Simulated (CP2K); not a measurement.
# CH8B2OSi (SMILES BBC[SiH2]O): PM6

What is the vertical ionisation energy of CH8B2OSi at PM6? 

Program for the calculation: CP2K 2026.2.

4 further runs of the same task are left out: 3 that didn't finish, 1 set aside as unsound or not needed.

### 1 The structure to begin with

CH8B2OSi has 13 atoms, charge 0, and is taken as a singlet. SMILES: `BBC[SiH2]O`. The shape is that of a GFN2-xTB optimisation. This is one conformer, not always the lowest.

Bond lengths: B1–B2 1.625 Å, B2–C3 1.564 Å, C3–Si4 1.912 Å, Si4–O5 1.631 Å, B1–H6 1.175 Å, B1–H7 1.175 Å, B2–H8 1.180 Å, C3–H9 1.091 Å, C3–H10 1.092 Å, Si4–H11 1.457 Å, Si4–H12 1.467 Å, O5–H13 0.953 Å. Some angles: B1–B2–C3 123.1°, B2–C3–Si4 108.1°, C3–Si4–O5 110.7°, B1–B2–H8 121.7°, C3–B2–H8 115.1°, B2–B1–H6 122.4°, B2–B1–H7 123.3°, B2–C3–H9 113.0°, B2–C3–H10 113.6°, Si4–C3–H9 106.7°.

### 2 Energy and forces at PM6

Input file gas.inp:

```
&FORCE_EVAL
 METHOD Quickstep
 &DFT
  &QS
   METHOD PM6
   EPS_DEFAULT 1.0E-10
   &SE
    &COULOMB
     CUTOFF [angstrom] 50
     RC_RANGE [angstrom] 0
    &END COULOMB
    &EXCHANGE
     CUTOFF [angstrom] 50
     RC_RANGE [angstrom] 0
    &END EXCHANGE
   &END SE
  &END QS
  &POISSON
   PERIODIC NONE
   POISSON_SOLVER ANALYTIC
  &END POISSON
  &SCF
   SCF_GUESS ATOMIC
   EPS_SCF 1.0E-07
   MAX_SCF 40
   &OT
    MINIMIZER DIIS
    PRECONDITIONER FULL_ALL
   &END OT
   &OUTER_SCF
    EPS_SCF 1.0E-07
    MAX_SCF 10
   &END OUTER_SCF
  &END SCF
  &PRINT
   &MOMENTS
    PERIODIC F
    REFERENCE COM
    MAX_MOMENT 1
   &END MOMENTS
   &MO_CUBES
    NLUMO 3
    NHOMO -1
    WRITE_CUBE F
   &END MO_CUBES
   &HIRSHFELD OFF
   &END HIRSHFELD
  &END PRINT
 &END DFT
 &SUBSYS
  &CELL
   ABC 20.3 20.6 20.7
   PERIODIC NONE
  &END CELL
  &COORD
   B      8.781125    11.674725    11.850110
   B      8.687535    10.469075    10.764360
   C      9.557785    10.418275     9.465770
   Si    11.129535     9.398565     9.845030
   O     12.055865     9.251205     8.510500
   H      9.578455    11.684515    12.713270
   H      8.059125    12.602215    11.847670
   H      7.977785     9.540755    10.928210
   H      9.054895     9.922805     8.634230
   H      9.878225    11.401335     9.114510
   H     10.849015     7.997785    10.131980
   H     11.898325    10.054405    10.909010
   H     12.322215    10.001925     7.986730
  &END COORD
 &END SUBSYS
 &PRINT
  &FORCES ON
  &END FORCES
 &END PRINT
&END FORCE_EVAL

&GLOBAL
 PROJECT_NAME gas
 RUN_TYPE ENERGY_FORCE
 PRINT_LEVEL MEDIUM
&END GLOBAL
```

Started as:

```bash
$ OMP_NUM_THREADS=1 cp2k.psmp -i gas.inp > gas.out 2>&1
```

Standard output:

```text
CP2K| version string:                                       CP2K version 2026.2
[...]
 GLOBAL| Method name                                                        CP2K
[...]
 GLOBAL| Run type                                                   ENERGY_FORCE
[...]
                             - Atoms:                                         13
[...]
                             - Spherical basis functions:                     33
[...]
 Number of electrons:                                                         28
[...]
     1 OT DIIS     0.15E+00    0.0     0.26779585       -20.2982525526 -2.03E+01
[...]
     9 OT DIIS     0.15E+00    0.0     0.00000008       -25.9388714810 -1.00E-11
  *** SCF run converged in     9 steps ***
  Core-core repulsion energy [eV]:                           1662.69014368105331
  Core Hamiltonian energy [eV]:                             -1119.08764025442179
  Two-electron integral energy [eV]:                        -2498.87018420258255
  Electronic energy [eV]:                                   -2368.52273235571283
  Total energy [eV]:                                         -705.83258867465975
  Atomic reference energy [eV]:                               704.34341405090720
  Heat of formation [kcal/mol]:                               -34.34118536194113
[...]
 SE_DIPOLE| Moment [Debye]         -0.33380351      -1.49308615       0.95719086
 SE_DIPOLE| Derivative [a.u.]       0.00000000       0.00000000       0.00000000
 *** WARNING in qs_scf_post_se.F:140 :: Printing of MO cube files not ***
 *** implemented for Semi-Empirical method.                           ***
 ENERGY| Total FORCE_EVAL ( QS ) energy [hartree]            -25.938871480974427
 FORCES| Atomic forces [hartree/bohr]
 FORCES|   Atom     x               y               z               |f|
 FORCES|      1  9.89035290E-04 -8.56329328E-03 -1.14535746E-02   1.43350115E-02
 FORCES|      2  2.61574353E-03  9.19919481E-03  3.89779569E-04   9.57179332E-03
 FORCES|      3  2.26647618E-02 -7.78051787E-03  1.46268480E-02   2.80744113E-02
 FORCES|      4 -2.52134774E-02 -1.71320859E-03  1.64557993E-02   3.01570532E-02
 FORCES|      5  5.38635623E-03  2.24031592E-02 -8.71090242E-03   2.46331930E-02
 FORCES|      6  4.31965862E-03 -4.65869852E-03  2.77005630E-03   6.93081051E-03
 FORCES|      7 -4.97906878E-03  1.72538357E-03 -3.78950570E-03   6.49064156E-03
 FORCES|      8 -4.81976440E-03 -1.72786279E-03  4.94428336E-03   7.11769461E-03
 FORCES|      9 -7.25186100E-03 -3.80007012E-03 -3.54228057E-03   8.92063745E-03
 FORCES|     10 -4.27127582E-04  7.31800212E-03 -3.34122918E-04   7.33806726E-03
 FORCES|     11 -6.76948296E-04  8.86796383E-04  1.97024390E-03   2.26418370E-03
 FORCES|     12 -4.17618580E-04 -1.66727051E-03 -4.19744498E-03   4.53571831E-03
 FORCES|     13  7.81031058E-03 -1.16216144E-02 -9.12917920E-03   1.67154057E-02
[...]
```

Wall time 1.3 s (1 thread of Intel Xeon Platinum 8488C (Sapphire Rapids), shared host); peak memory 0.19 GiB.

### 3 The doublet cation at the same level

Input file qs.inp:

```
&GLOBAL
  PROJECT qs
  RUN_TYPE ENERGY_FORCE
  PRINT_LEVEL MEDIUM
&END GLOBAL

&FORCE_EVAL
  METHOD QUICKSTEP
  &DFT
    CHARGE 1
    MULTIPLICITY 2
    SPIN_POLARIZED T
    &QS
      METHOD PM6
      EPS_DEFAULT 1.0E-10
      &SE
        &COULOMB
          CUTOFF [angstrom] 50
          RC_RANGE [angstrom] 0
        &END COULOMB
        &EXCHANGE
          CUTOFF [angstrom] 50
          RC_RANGE [angstrom] 0
        &END EXCHANGE
      &END SE
    &END QS
    &POISSON
      PERIODIC NONE
      POISSON_SOLVER ANALYTIC
    &END POISSON
    # self-consistent field
    &SCF
      SCF_GUESS ATOMIC
      EPS_SCF 1.0E-07
      MAX_SCF 100
      &DIAGONALIZATION
        ALGORITHM STANDARD
      &END DIAGONALIZATION
      &MIXING
        METHOD DIRECT_P_MIXING
        ALPHA 0.4
      &END MIXING
    &END SCF
    # extra output
    &PRINT
      &MOMENTS
        PERIODIC F
        REFERENCE COM
        MAX_MOMENT 1
      &END MOMENTS
      &MO ON
        ENERGIES T
        OCCUPATION_NUMBERS T
        NDIGITS 6
        &EACH
          QS_SCF 0
        &END EACH
        ADD_LAST NUMERIC
      &END MO
      &HIRSHFELD OFF
      &END HIRSHFELD
    &END PRINT
  &END DFT
  # structure
  &SUBSYS
    # box in angstrom
    &CELL
      ABC 20.3 20.6 20.7
      PERIODIC NONE
    &END CELL
    &COORD
      B      8.781125    11.674725    11.850110
      B      8.687535    10.469075    10.764360
      C      9.557785    10.418275     9.465770
      Si    11.129535     9.398565     9.845030
      O     12.055865     9.251205     8.510500
      H      9.578455    11.684515    12.713270
      H      8.059125    12.602215    11.847670
      H      7.977785     9.540755    10.928210
      H      9.054895     9.922805     8.634230
      H      9.878225    11.401335     9.114510
      H     10.849015     7.997785    10.131980
      H     11.898325    10.054405    10.909010
      H     12.322215    10.001925     7.986730
    &END COORD
  &END SUBSYS
  &PRINT
    &FORCES ON
    &END FORCES
  &END PRINT
&END FORCE_EVAL
```

Started as:

```bash
$ OMP_NUM_THREADS=1 cp2k.psmp -i qs.inp -o qs.out
```

Standard output:

```text
CP2K| version string:                                       CP2K version 2026.2
[...]
 GLOBAL| Method name                                                        CP2K
[...]
 GLOBAL| Run type                                                   ENERGY_FORCE
[...]
                             - Atoms:                                         13
[...]
                             - Spherical basis functions:                     33
[...]
 Number of electrons:                                                         14
[...]
     1 P_Mix/Diag. 0.40E+00    0.0     0.37523348       -18.4557141354 -1.85E+01
[...]
    30 DIIS/Diag.  0.45E-07    0.0     0.00000007       -25.5937227101 -3.48E-13
  *** SCF run converged in    30 steps ***
  Core-core repulsion energy [eV]:                           1662.69014368105331
  Core Hamiltonian energy [eV]:                             -1100.19015855168459
  Two-electron integral energy [eV]:                        -2517.88119622612794
  Electronic energy [eV]:                                   -2359.13075666474879
  Total energy [eV]:                                         -696.44061298369525
  Atomic reference energy [eV]:                               704.34341405090720
  Heat of formation [kcal/mol]:                               182.24293645549861
[...]
 SE_DIPOLE| Moment [Debye]          5.94349061      -5.21307791      -3.76669728
 SE_DIPOLE| Derivative [a.u.]       0.00000000       0.00000000       0.00000000
 ENERGY| Total FORCE_EVAL ( QS ) energy [hartree]            -25.593722710133328
 FORCES| Atomic forces [hartree/bohr]
 FORCES|   Atom     x               y               z               |f|
 FORCES|      1 -3.59317921E-03  3.59950130E-02  3.07847295E-02   4.75000154E-02
 FORCES|      2  2.33464224E-02 -3.38237000E-02 -7.18438117E-02   8.27685411E-02
 FORCES|      3 -2.31932788E-03  1.69813719E-02  5.71478585E-02   5.96625847E-02
 FORCES|      4  5.18567099E-03 -1.74841831E-02  9.68733329E-03   2.06502365E-02
 FORCES|      5 -5.79945872E-03  2.48157945E-02  1.54423780E-03   2.55311976E-02
 FORCES|      6  1.28595823E-02 -2.03602242E-02 -3.16705991E-03   2.42886363E-02
 FORCES|      7 -1.25614726E-02 -3.43537808E-03 -1.73814736E-02   2.17188407E-02
 FORCES|      8 -1.38613905E-02  5.12089826E-04  2.47203030E-02   2.83459656E-02
 FORCES|      9 -1.32340686E-02 -2.98714386E-03 -7.42810541E-03   1.54673963E-02
 FORCES|     10  6.80086769E-03  7.14053719E-03 -8.79708999E-03   1.32146837E-02
 FORCES|     11 -3.94829250E-03  2.95968427E-03  1.91582830E-03   5.29331113E-03
 FORCES|     12 -4.76471301E-03  6.14236060E-04 -4.33809949E-03   6.47293467E-03
 FORCES|     13  1.18893596E-02 -1.09280975E-02 -1.28446503E-02   2.06340793E-02
[...]
```

Run time: 1 s. Hardware: 1 thread of Intel Xeon Platinum 8488C (Sapphire Rapids), shared host; peak memory 0.19 GiB.

### 4 Summary of results

Level: PM6.

```
                                                   quantity           value
                             singlet CH8B2OSi: total energy    -25.93887 Eh
                            singlet CH8B2OSi: dipole moment          1.80 D
singlet CH8B2OSi: heat of formation at this unrelaxed shape  -34.3 kcal/mol
                 singlet CH8B2OSi: largest force on an atom      1.551 eV/Å
                               doublet cation: total energy    -25.59372 Eh
         doublet cation: HOMO energy (highest over α and β)       -14.65 eV
  doublet cation: heat of formation at this unrelaxed shape  182.2 kcal/mol
                   doublet cation: largest force on an atom      4.256 eV/Å
         vertical ionisation energy (to the doublet cation)        9.392 eV
```

What this shows: The vertical ionisation energy comes to 9.39 eV (906 kJ/mol). The largest force (singlet CH8B2OSi) is 1.55 eV/Å: the shape isn't a stationary point for this species at this level.
